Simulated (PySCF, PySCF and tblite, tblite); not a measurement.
# C5H10O3Si: conformers and averaged spectra, part 3 of 4

PySCF and tblite. Atoms count from 0.

### Step 9. Shieldings, conformer 1: CAM-B3LYP/pcSseg-1 in tetrahydrofuran

The job: settings as JSON, then the geometry in Å.

```
{"job": {"xc": "CAM-B3LYP", "basis": "pcSseg-1", "solvent": "tetrahydrofuran", "grid": 3, "kind": "nmr", "pop": false}, "charge": 0, "multiplicity": 1}
C     -2.779534    -0.217831    -0.378250
C     -1.557162     0.639040    -0.163099
O     -1.622911     1.827411     0.016047
C     -0.224419    -0.081375    -0.173349
C      0.373595     0.000567     1.256474
O      1.682199    -0.522815     1.287962
Si     2.810255    -0.610017     0.095062
O      2.002424     0.068682    -1.163874
C      0.693707     0.591619    -1.225473
H     -2.722155    -0.687346    -1.359746
H     -3.678891     0.391415    -0.314155
H     -2.810491    -1.005191     0.373981
H     -0.343435    -1.138731    -0.436775
H      0.380227     1.046505     1.589135
H     -0.259439    -0.583497     1.939393
H      3.101226    -1.988533    -0.197567
H      3.947346     0.201506     0.439094
H      0.282871     0.402913    -2.227184
H      0.714785     1.674927    -1.051221
```

What it wrote:

```text
coarse grid: 16512 points
cycle   1  E = -711.1867884079  dE =  1.597e+00  |g| = 1.225e+00  |ddm| = 3.876e+00
cycle   2  E = -710.9188006354  dE =  2.680e-01  |g| = 1.772e+00  |ddm| = 2.132e+00
cycle   3  E = -711.4520783617  dE = -5.333e-01  |g| = 1.458e-01  |ddm| = 1.374e+00
cycle   4  E = -711.4551642045  dE = -3.086e-03  |g| = 8.441e-02  |ddm| = 1.338e-01
cycle   5  E = -711.4563372147  dE = -1.173e-03  |g| = 1.486e-02  |ddm| = 6.621e-02
cycle   6  E = -711.4563848228  dE = -4.761e-05  |g| = 4.156e-03  |ddm| = 1.528e-02
cycle   7  E = -711.4563888994  dE = -4.077e-06  |g| = 9.881e-04  |ddm| = 5.314e-03
final grid: 230096 points
cycle   8  E = -711.5575122878  dE = -3.451e-05  |g| = 4.594e-03  |ddm| = 1.830e-02
cycle   9  E = -711.5575108462  dE =  1.442e-06  |g| = 5.610e-03  |ddm| = 6.599e-03
cycle  10  E = -711.5575165830  dE = -5.737e-06  |g| = 8.460e-04  |ddm| = 3.881e-03
cycle  11  E = -711.5575167027  dE = -1.197e-07  |g| = 2.091e-04  |ddm| = 6.205e-04
cycle  12  E = -711.5575167104  dE = -7.682e-09  |g| = 8.424e-05  |ddm| = 2.488e-04
cycle  13  E = -711.5575167116  dE = -1.262e-09  |g| = 2.057e-05  |ddm| = 7.102e-05
cycle  14  E = -711.5575167117  dE = -9.231e-11  |g| = 5.927e-06  |ddm| = 2.726e-05
converged SCF energy = -711.5575167117

GIAO shielding tensors (ppm)
atom      isotropic    diamagn.    paramagn.     s11        s22        s33       span
  0 C      148.352     250.824    -102.471    125.946    128.242    190.869     64.923
  1 C      -38.810     250.501    -289.311   -116.926   -100.042    100.537    217.463
  2 O     -307.103     404.551    -711.654   -881.992   -399.145    359.829   1241.821
  3 C      126.732     255.959    -129.227    107.609    118.819    153.768     46.159
  4 C      112.881     244.517    -131.635     90.404     97.920    150.320     59.915
  5 O      312.895     398.738     -85.843    250.849    314.746    373.090    122.241
  6 Si     378.159     880.987    -502.828    318.902    393.625    421.952    103.050
  7 O      315.047     398.429     -83.383    255.270    314.682    375.187    119.917
  8 C      113.486     244.427    -130.942     90.542     97.484    152.431     61.888
  9 H       29.087      29.567      -0.480     26.033     28.989     32.240      6.207
 10 H       29.800      27.696       2.104     26.292     27.773     35.334      9.042
 11 H       29.027      30.026      -0.999     25.943     29.259     31.879      5.936
 12 H       28.049      36.463      -8.415     25.174     26.311     32.661      7.487
 13 H       27.216      31.826      -4.610     23.112     26.976     31.559      8.447
 14 H       27.061      30.779      -3.718     22.702     27.556     30.926      8.224
 15 H       27.056      30.228      -3.172     23.836     24.387     32.946      9.110
 16 H       27.065      29.382      -2.317     23.842     23.933     33.421      9.578
 17 H       27.144      30.427      -3.283     22.852     27.603     30.975      8.123
 18 H       27.057      31.682      -4.625     22.761     26.693     31.717      8.955
```

Run time: 77 s. Hardware: 1 thread of Arm Neoverse V2, shared host; peak memory 1.2 GiB.

Key values: HOMO -8.74 eV, LUMO 0.58 eV; dipole 3.29 D.

### Step 10. Single-point energy, conformer 1: r2SCAN/pcseg-1 in tetrahydrofuran

The job, as its differences from that of step 9:

```diff
@@ -1,2 +1,2 @@
-{"job": {"xc": "CAM-B3LYP", "basis": "pcSseg-1", "solvent": "tetrahydrofuran", "grid": 3, "kind": "nmr", "pop": false}, "charge": 0, "multiplicity": 1}
+{"job": {"xc": "r2SCAN", "basis": "pcseg-1", "solvent": "tetrahydrofuran", "kind": "sp"}, "charge": 0, "multiplicity": 1}
 C     -2.779534    -0.217831    -0.378250
```

What it wrote:

```text
coarse grid: 72576 points
cycle   1  E = -711.1826965319  dE =  1.162e+00  |g| = 1.107e+00  |ddm| = 4.456e+00
cycle   2  E = -710.4610612523  dE =  7.216e-01  |g| = 2.196e+00  |ddm| = 3.233e+00
cycle   3  E = -711.3926954480  dE = -9.316e-01  |g| = 3.097e-01  |ddm| = 2.465e+00
cycle   4  E = -711.4118947717  dE = -1.920e-02  |g| = 1.146e-01  |ddm| = 3.593e-01
cycle   5  E = -711.4140602936  dE = -2.166e-03  |g| = 4.085e-02  |ddm| = 1.271e-01
cycle   6  E = -711.4144308297  dE = -3.705e-04  |g| = 5.834e-03  |ddm| = 4.919e-02
cycle   7  E = -711.4144379370  dE = -7.107e-06  |g| = 1.334e-03  |ddm| = 6.326e-03
final grid: 155312 points
cycle   8  E = -711.4158413956  dE =  3.719e-07  |g| = 3.712e-03  |ddm| = 7.056e-03
cycle   9  E = -711.4158320393  dE =  9.356e-06  |g| = 7.856e-03  |ddm| = 1.044e-02
cycle  10  E = -711.4158439204  dE = -1.188e-05  |g| = 9.655e-04  |ddm| = 7.349e-03
cycle  11  E = -711.4158441236  dE = -2.032e-07  |g| = 1.186e-04  |ddm| = 8.010e-04
cycle  12  E = -711.4158441263  dE = -2.646e-09  |g| = 2.954e-05  |ddm| = 1.426e-04
cycle  13  E = -711.4158441264  dE = -1.803e-10  |g| = 5.506e-06  |ddm| = 3.582e-05
converged SCF energy = -711.4158441264
```

Run time: 30 s. Hardware: 1 thread of Arm Neoverse V2, shared host.

Key values: HOMO -6.11 eV, LUMO -1.60 eV; dipole 3.22 D.

### Step 11. Shieldings, conformer 2: CAM-B3LYP/pcSseg-1 in tetrahydrofuran

The job: settings as JSON, then the geometry in Å.

```
{"job": {"xc": "CAM-B3LYP", "basis": "pcSseg-1", "solvent": "tetrahydrofuran", "grid": 3, "kind": "nmr", "pop": false}, "charge": 0, "multiplicity": 1}
C     -2.712154    -0.181714     0.627532
C     -1.579550    -0.523028    -0.308641
O     -1.757556    -1.064501    -1.368357
C     -0.193632    -0.120873     0.153117
C      0.195780     1.176199    -0.608017
O      1.524843     1.547845    -0.323773
Si     2.808455     0.612010     0.105719
O      2.125686    -0.880239     0.134604
C      0.796211    -1.278425    -0.124575
H     -3.666879    -0.399305     0.153223
H     -2.663194     0.870919     0.902692
H     -2.612773    -0.776046     1.535409
H     -0.184459     0.103406     1.226170
H      0.074197     1.017966    -1.687401
H     -0.476050     1.987255    -0.292623
H      3.249882     0.975936     1.425985
H      3.816013     0.667548    -0.919635
H      0.545483    -2.124617     0.529970
H      0.699893    -1.601083    -1.168862
```

What it wrote:

```text
coarse grid: 16512 points
cycle   1  E = -711.1865403761  dE =  1.598e+00  |g| = 1.224e+00  |ddm| = 3.879e+00
cycle   2  E = -710.9193872710  dE =  2.672e-01  |g| = 1.770e+00  |ddm| = 2.138e+00
cycle   3  E = -711.4516387768  dE = -5.323e-01  |g| = 1.457e-01  |ddm| = 1.376e+00
cycle   4  E = -711.4547192945  dE = -3.081e-03  |g| = 8.433e-02  |ddm| = 1.335e-01
cycle   5  E = -711.4558906014  dE = -1.171e-03  |g| = 1.485e-02  |ddm| = 6.619e-02
cycle   6  E = -711.4559381100  dE = -4.751e-05  |g| = 4.153e-03  |ddm| = 1.526e-02
cycle   7  E = -711.4559421712  dE = -4.061e-06  |g| = 9.876e-04  |ddm| = 5.314e-03
final grid: 230096 points
cycle   8  E = -711.5575247503  dE = -3.303e-05  |g| = 4.956e-03  |ddm| = 1.609e-02
cycle   9  E = -711.5575226803  dE =  2.070e-06  |g| = 6.215e-03  |ddm| = 7.169e-03
cycle  10  E = -711.5575296514  dE = -6.971e-06  |g| = 8.572e-04  |ddm| = 4.200e-03
cycle  11  E = -711.5575297748  dE = -1.233e-07  |g| = 2.042e-04  |ddm| = 6.301e-04
cycle  12  E = -711.5575297819  dE = -7.123e-09  |g| = 9.147e-05  |ddm| = 2.324e-04
cycle  13  E = -711.5575297834  dE = -1.521e-09  |g| = 1.899e-05  |ddm| = 7.463e-05
cycle  14  E = -711.5575297835  dE = -1.044e-10  |g| = 5.817e-06  |ddm| = 2.676e-05
converged SCF energy = -711.5575297835

GIAO shielding tensors (ppm)
atom      isotropic    diamagn.    paramagn.     s11        s22        s33       span
  0 C      148.925     250.774    -101.850    125.673    130.285    190.816     65.143
  1 C      -38.363     250.429    -288.791   -116.399    -99.009    100.320    216.719
  2 O     -305.372     404.314    -709.686   -879.276   -396.776    359.935   1239.211
  3 C      126.777     256.245    -129.469    107.878    118.064    154.388     46.510
  4 C      112.653     244.626    -131.973     91.419     98.205    148.336     56.917
  5 O      311.466     398.679     -87.213    247.971    314.075    372.352    124.381
  6 Si     378.007     880.976    -502.969    318.985    393.672    421.366    102.381
  7 O      317.365     398.458     -81.093    260.017    314.311    377.767    117.750
  8 C      114.272     244.279    -130.007     91.333     97.155    154.328     62.995
  9 H       29.816      27.714       2.102     26.336     27.765     35.348      9.012
 10 H       28.992      30.230      -1.238     25.790     29.647     31.540      5.749
 11 H       29.172      29.368      -0.196     26.108     28.750     32.657      6.549
 12 H       28.079      36.436      -8.357     24.866     26.815     32.556      7.690
 13 H       27.319      31.729      -4.410     23.311     27.225     31.422      8.111
 14 H       26.968      30.801      -3.832     22.525     27.412     30.967      8.442
 15 H       27.055      30.239      -3.184     23.846     24.381     32.938      9.092
 16 H       27.071      29.370      -2.299     23.809     23.972     33.431      9.623
 17 H       27.208      30.470      -3.262     22.957     27.601     31.066      8.109
 18 H       26.893      31.703      -4.810     22.337     26.472     31.868      9.532
```

Run time: 77 s. Hardware: 1 thread of Arm Neoverse V2, shared host; peak memory 1.2 GiB.

In short: HOMO -8.74 eV, LUMO 0.60 eV; dipole 3.27 D.

### Step 12. Single-point energy, conformer 2: r2SCAN/pcseg-1 in tetrahydrofuran

The job, as its differences from that of step 11:

```diff
@@ -1,2 +1,2 @@
-{"job": {"xc": "CAM-B3LYP", "basis": "pcSseg-1", "solvent": "tetrahydrofuran", "grid": 3, "kind": "nmr", "pop": false}, "charge": 0, "multiplicity": 1}
+{"job": {"xc": "r2SCAN", "basis": "pcseg-1", "solvent": "tetrahydrofuran", "kind": "sp"}, "charge": 0, "multiplicity": 1}
 C     -2.712154    -0.181714     0.627532
```

What it wrote:

```text
coarse grid: 72576 points
cycle   1  E = -711.1824247886  dE =  1.163e+00  |g| = 1.108e+00  |ddm| = 4.458e+00
cycle   2  E = -710.4617063601  dE =  7.207e-01  |g| = 2.195e+00  |ddm| = 3.246e+00
cycle   3  E = -711.3925789338  dE = -9.309e-01  |g| = 3.099e-01  |ddm| = 2.475e+00
cycle   4  E = -711.4117961562  dE = -1.922e-02  |g| = 1.144e-01  |ddm| = 3.594e-01
cycle   5  E = -711.4139550015  dE = -2.159e-03  |g| = 4.066e-02  |ddm| = 1.269e-01
cycle   6  E = -711.4143217253  dE = -3.667e-04  |g| = 5.826e-03  |ddm| = 4.902e-02
cycle   7  E = -711.4143287981  dE = -7.073e-06  |g| = 1.347e-03  |ddm| = 6.288e-03
final grid: 155312 points
cycle   8  E = -711.4158056174  dE =  3.361e-07  |g| = 3.678e-03  |ddm| = 7.158e-03
cycle   9  E = -711.4157964925  dE =  9.125e-06  |g| = 7.765e-03  |ddm| = 1.038e-02
cycle  10  E = -711.4158080972  dE = -1.160e-05  |g| = 9.576e-04  |ddm| = 7.291e-03
cycle  11  E = -711.4158082963  dE = -1.990e-07  |g| = 1.197e-04  |ddm| = 7.923e-04
cycle  12  E = -711.4158082989  dE = -2.692e-09  |g| = 2.879e-05  |ddm| = 1.429e-04
cycle  13  E = -711.4158082991  dE = -1.694e-10  |g| = 5.778e-06  |ddm| = 3.533e-05
converged SCF energy = -711.4158082991
```

Wall time 30 s (1 thread of Arm Neoverse V2, shared host).

Key values: HOMO -6.11 eV, LUMO -1.59 eV; dipole 3.21 D.

### Step 13. Shieldings, conformer 3: CAM-B3LYP/pcSseg-1 in tetrahydrofuran

The job: settings as JSON, then the geometry in Å.

```
{"job": {"xc": "CAM-B3LYP", "basis": "pcSseg-1", "solvent": "tetrahydrofuran", "grid": 3, "kind": "nmr", "pop": false}, "charge": 0, "multiplicity": 1}
C     -2.464405     0.280873    -0.784337
C     -1.578725    -0.903339    -0.471896
O     -2.038529    -1.993036    -0.256577
C     -0.081977    -0.661724    -0.402533
C      0.249630    -0.162978     1.031517
O      1.625024     0.110655     1.163922
Si     2.753007     0.475184     0.025352
O      1.837344     0.505688    -1.339458
C      0.455302     0.272323    -1.509758
H     -3.490778     0.043191    -0.510978
H     -2.424535     0.475434    -1.856188
H     -2.134941     1.174419    -0.257511
H      0.413210    -1.634494    -0.516336
H     -0.327738     0.743440     1.261476
H     -0.031239    -0.947805     1.746486
H      3.723136    -0.582800    -0.064495
H      3.287370     1.785861     0.283418
H      0.295262    -0.205138    -2.486587
H     -0.076223     1.233493    -1.502162
```

What it wrote:

```text
coarse grid: 16512 points
cycle   1  E = -711.1784792703  dE =  1.604e+00  |g| = 1.232e+00  |ddm| = 3.889e+00
cycle   2  E = -710.9003741353  dE =  2.781e-01  |g| = 1.794e+00  |ddm| = 2.252e+00
cycle   3  E = -711.4474396995  dE = -5.471e-01  |g| = 1.492e-01  |ddm| = 1.469e+00
cycle   4  E = -711.4507156074  dE = -3.276e-03  |g| = 8.532e-02  |ddm| = 1.383e-01
cycle   5  E = -711.4519150980  dE = -1.199e-03  |g| = 1.520e-02  |ddm| = 6.975e-02
cycle   6  E = -711.4519649036  dE = -4.981e-05  |g| = 4.208e-03  |ddm| = 1.544e-02
cycle   7  E = -711.4519690658  dE = -4.162e-06  |g| = 1.014e-03  |ddm| = 5.820e-03
final grid: 230096 points
cycle   8  E = -711.5546277373  dE = -3.944e-05  |g| = 5.052e-03  |ddm| = 2.146e-02
cycle   9  E = -711.5546258794  dE =  1.858e-06  |g| = 6.212e-03  |ddm| = 7.513e-03
cycle  10  E = -711.5546329528  dE = -7.073e-06  |g| = 9.250e-04  |ddm| = 4.434e-03
cycle  11  E = -711.5546330936  dE = -1.408e-07  |g| = 2.330e-04  |ddm| = 6.879e-04
cycle  12  E = -711.5546331030  dE = -9.407e-09  |g| = 9.041e-05  |ddm| = 2.718e-04
cycle  13  E = -711.5546331044  dE = -1.408e-09  |g| = 2.252e-05  |ddm| = 7.447e-05
cycle  14  E = -711.5546331045  dE = -1.062e-10  |g| = 5.233e-06  |ddm| = 2.798e-05
converged SCF energy = -711.5546331045

GIAO shielding tensors (ppm)
atom      isotropic    diamagn.    paramagn.     s11        s22        s33       span
  0 C      153.778     252.207     -98.429    133.924    140.499    186.910     52.986
  1 C      -35.666     249.639    -285.305   -114.121    -91.919     99.041    213.162
  2 O     -327.188     401.125    -728.313   -895.011   -400.796    314.243   1209.254
  3 C      122.056     256.584    -134.528    102.278    103.432    160.457     58.179
  4 C      113.465     244.988    -131.523     92.208     99.129    149.058     56.850
  5 O      312.813     398.891     -86.078    253.730    309.843    374.865    121.136
  6 Si     377.904     880.818    -502.914    318.113    393.176    422.423    104.310
  7 O      316.374     398.029     -81.655    258.432    315.974    374.716    116.283
  8 C      115.456     244.970    -129.514     92.176     98.149    156.042     63.867
  9 H       29.819      27.988       1.831     26.384     27.774     35.298      8.914
 10 H       29.698      28.814       0.884     25.887     29.669     33.538      7.651
 11 H       29.125      31.749      -2.625     25.424     30.689     31.261      5.838
 12 H       28.574      34.892      -6.318     26.323     27.803     31.595      5.272
 13 H       26.947      31.856      -4.909     22.853     26.533     31.456      8.603
 14 H       27.202      30.956      -3.754     22.716     27.619     31.272      8.556
 15 H       27.030      29.850      -2.820     23.801     24.287     33.002      9.200
 16 H       27.058      29.620      -2.562     23.877     23.974     33.324      9.447
 17 H       27.017      30.025      -3.008     22.627     27.138     31.286      8.659
 18 H       26.682      31.864      -5.182     22.349     25.270     32.428     10.079
```

It took 78 s on 1 thread of Arm Neoverse V2, shared host; peak memory 1.2 GiB.

Key values: HOMO -8.81 eV, LUMO 0.60 eV; dipole 2.98 D.

### Step 14. Single-point energy, conformer 3: r2SCAN/pcseg-1 in tetrahydrofuran

The job, as its differences from that of step 13:

```diff
@@ -1,2 +1,2 @@
-{"job": {"xc": "CAM-B3LYP", "basis": "pcSseg-1", "solvent": "tetrahydrofuran", "grid": 3, "kind": "nmr", "pop": false}, "charge": 0, "multiplicity": 1}
+{"job": {"xc": "r2SCAN", "basis": "pcseg-1", "solvent": "tetrahydrofuran", "kind": "sp"}, "charge": 0, "multiplicity": 1}
 C     -2.464405     0.280873    -0.784337
```

What it wrote:

```text
coarse grid: 72576 points
cycle   1  E = -711.1763384589  dE =  1.168e+00  |g| = 1.115e+00  |ddm| = 4.471e+00
cycle   2  E = -710.4414529399  dE =  7.349e-01  |g| = 2.215e+00  |ddm| = 3.374e+00
cycle   3  E = -711.3889220904  dE = -9.475e-01  |g| = 3.147e-01  |ddm| = 2.576e+00
cycle   4  E = -711.4088321978  dE = -1.991e-02  |g| = 1.150e-01  |ddm| = 3.672e-01
cycle   5  E = -711.4110235733  dE = -2.191e-03  |g| = 4.097e-02  |ddm| = 1.316e-01
cycle   6  E = -711.4113949240  dE = -3.714e-04  |g| = 5.885e-03  |ddm| = 5.009e-02
cycle   7  E = -711.4114020349  dE = -7.111e-06  |g| = 1.397e-03  |ddm| = 6.337e-03
final grid: 155312 points
cycle   8  E = -711.4127752865  dE =  2.554e-07  |g| = 3.706e-03  |ddm| = 7.362e-03
cycle   9  E = -711.4127658519  dE =  9.435e-06  |g| = 7.875e-03  |ddm| = 1.092e-02
cycle  10  E = -711.4127778073  dE = -1.196e-05  |g| = 9.685e-04  |ddm| = 7.620e-03
cycle  11  E = -711.4127780118  dE = -2.046e-07  |g| = 1.203e-04  |ddm| = 8.105e-04
cycle  12  E = -711.4127780145  dE = -2.658e-09  |g| = 3.275e-05  |ddm| = 1.458e-04
cycle  13  E = -711.4127780147  dE = -2.153e-10  |g| = 6.770e-06  |ddm| = 3.931e-05
converged SCF energy = -711.4127780147
```

It took 32 s on 1 thread of Arm Neoverse V2, shared host.

This run: HOMO -6.13 eV, LUMO -1.58 eV; dipole 2.98 D.

### Step 15. Shieldings, conformer 4: CAM-B3LYP/pcSseg-1 in tetrahydrofuran

The job: settings as JSON, then the geometry in Å.

```
{"job": {"xc": "CAM-B3LYP", "basis": "pcSseg-1", "solvent": "tetrahydrofuran", "grid": 3, "kind": "nmr", "pop": false}, "charge": 0, "multiplicity": 1}
C     -1.607849     1.002210     0.625088
C     -1.577934     0.107598    -0.583676
O     -2.554969    -0.061283    -1.267362
C     -0.271398    -0.598919    -0.943874
C      0.143874    -1.610834     0.154582
O      0.837034    -1.012247     1.229509
Si     1.740343     0.358374     1.292481
O      1.505444     0.962308    -0.217020
C      0.831138     0.419123    -1.332576
H     -2.605311     1.422865     0.738361
H     -0.884725     1.808238     0.511445
H     -1.350077     0.433838     1.517275
H     -0.495545    -1.183247    -1.845102
H     -0.758850    -2.100742     0.545150
H      0.782511    -2.380244    -0.299285
H      3.128054     0.025725     1.479527
H      1.196189     1.260244     2.272004
H      1.560306    -0.083011    -1.982204
H      0.371959     1.239254    -1.901785
```

What it wrote:

```text
coarse grid: 16512 points
cycle   1  E = -711.1827912799  dE =  1.598e+00  |g| = 1.228e+00  |ddm| = 3.882e+00
cycle   2  E = -710.9206520558  dE =  2.621e-01  |g| = 1.764e+00  |ddm| = 2.183e+00
cycle   3  E = -711.4491555405  dE = -5.285e-01  |g| = 1.480e-01  |ddm| = 1.418e+00
cycle   4  E = -711.4523320994  dE = -3.177e-03  |g| = 8.566e-02  |ddm| = 1.378e-01
cycle   5  E = -711.4535460332  dE = -1.214e-03  |g| = 1.472e-02  |ddm| = 7.053e-02
cycle   6  E = -711.4535922537  dE = -4.622e-05  |g| = 4.326e-03  |ddm| = 1.450e-02
cycle   7  E = -711.4535965039  dE = -4.250e-06  |g| = 1.017e-03  |ddm| = 5.807e-03
final grid: 230096 points
cycle   8  E = -711.5549437191  dE = -3.463e-05  |g| = 4.821e-03  |ddm| = 1.769e-02
cycle   9  E = -711.5549421638  dE =  1.555e-06  |g| = 5.848e-03  |ddm| = 6.714e-03
cycle  10  E = -711.5549484396  dE = -6.276e-06  |g| = 8.605e-04  |ddm| = 4.002e-03
cycle  11  E = -711.5549485600  dE = -1.204e-07  |g| = 2.233e-04  |ddm| = 6.397e-04
cycle  12  E = -711.5549485684  dE = -8.366e-09  |g| = 9.053e-05  |ddm| = 2.519e-04
cycle  13  E = -711.5549485699  dE = -1.502e-09  |g| = 2.089e-05  |ddm| = 7.977e-05
cycle  14  E = -711.5549485700  dE = -1.253e-10  |g| = 5.739e-06  |ddm| = 2.918e-05
converged SCF energy = -711.5549485700

GIAO shielding tensors (ppm)
atom      isotropic    diamagn.    paramagn.     s11        s22        s33       span
  0 C      153.068     253.249    -100.181    134.785    137.770    186.648     51.863
  1 C      -38.904     250.462    -289.366   -121.342    -96.290    100.919    222.261
  2 O     -306.016     400.517    -706.533   -829.119   -380.590    291.661   1120.780
  3 C      124.971     254.505    -129.535    102.540    121.764    150.607     48.067
  4 C      117.153     241.888    -124.735     93.057    101.264    157.138     64.081
  5 O      319.522     399.766     -80.243    263.350    321.677    373.541    110.191
  6 Si     379.433     880.337    -500.904    315.593    395.052    427.653    112.060
  7 O      319.508     399.765     -80.258    263.327    321.654    373.541    110.214
  8 C      117.144     241.883    -124.739     93.051    101.261    157.120     64.069
  9 H       29.568      29.062       0.507     25.951     27.587     35.166      9.215
 10 H       28.892      32.126      -3.234     24.734     30.813     31.129      6.394
 11 H       28.893      32.128      -3.235     24.734     30.816     31.128      6.394
 12 H       29.628      33.293      -3.665     26.321     28.435     34.127      7.806
 13 H       27.177      29.700      -2.523     23.189     26.310     32.031      8.843
 14 H       26.697      29.207      -2.510     21.662     26.129     32.299     10.636
 15 H       26.955      29.206      -2.252     23.580     23.931     33.352      9.772
 16 H       26.918      30.641      -3.723     23.462     25.228     32.064      8.601
 17 H       26.697      29.206      -2.509     21.662     26.130     32.298     10.636
 18 H       27.177      29.697      -2.520     23.189     26.311     32.030      8.842
```

Run time: 80 s. Hardware: 1 thread of Arm Neoverse V2, shared host; peak memory 1.2 GiB.

Key values: HOMO -8.61 eV, LUMO 0.86 eV; dipole 2.35 D.

[end of part 3 of 4]
